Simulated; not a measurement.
**WO₄ (singlet): from a generated start to a stationary point**

Program: an electronic-structure code, Gaussian basis. Level of theory: RKS PBE0/def2-TZVP. These are calculated values, not measurements.

### Step 1. Starting geometry

5 atoms, charge 0, spin multiplicity 1.

Atoms are counted from 1 here; the program's logs count them from 0.

Bond lengths: W1–O2 1.747 Å, W1–O3 1.747 Å, W1–O4 1.747 Å, W1–O5 1.747 Å. Angles: O2–W1–O3 109.5°, O2–W1–O4 109.5°, O2–W1–O5 109.5°, O3–W1–O4 109.5°, O3–W1–O5 109.5°, O4–W1–O5 109.5°.

Geometry (Å):

```mol
O4W
  3D, bonds by distance, orders not assigned

  5  4  0  0  0  0  0  0  0  0999 V2000
    0.0000    0.0000    0.0000 W   0  0
    1.0081    1.0096    1.0087 O   0  0
   -1.0108   -1.0068    1.0089 O   0  0
   -1.0069    1.0080   -1.0116 O   0  0
    1.0096   -1.0109   -1.0060 O   0  0
  1  2  8  0
  1  3  8  0
  1  4  8  0
  1  5  8  0
M  END
```

The start was built by rule and, where that kept it together, relaxed with GFN2-xTB. Sticks and bond lists go by distance. No spin-orbit coupling is included. Elements past krypton take def2 core potentials. 

### Step 2. The run

File in.yaml:

```yaml
crystal:
  periodic: [false, false, false]
  atoms:
    - {symbol: W, position_ang: [0.000000, 0.000000, 0.000000]}
    - {symbol: O, position_ang: [1.008099, 1.009639, 1.008743]}
    - {symbol: O, position_ang: [-1.010801, -1.006770, 1.008907]}
    - {symbol: O, position_ang: [-1.006851, 1.008013, -1.011611]}
    - {symbol: O, position_ang: [1.009554, -1.010882, -1.006039]}
basis:
  gaussian: {orbitals: def2-TZVP}
hamiltonian: {xc: pbe0}
relax: {f_tol: 0.004, max_steps: 80}
```

Run with:

```sh
dft run in.yaml --threads 1 --pin off --events-out ev --progress --plain --max-ram 2176MiB
```

What time and memory should one allow on 1 thread of AMD EPYC 9R45, shared host?

About 36 s, with a peak of 0.44 GiB.
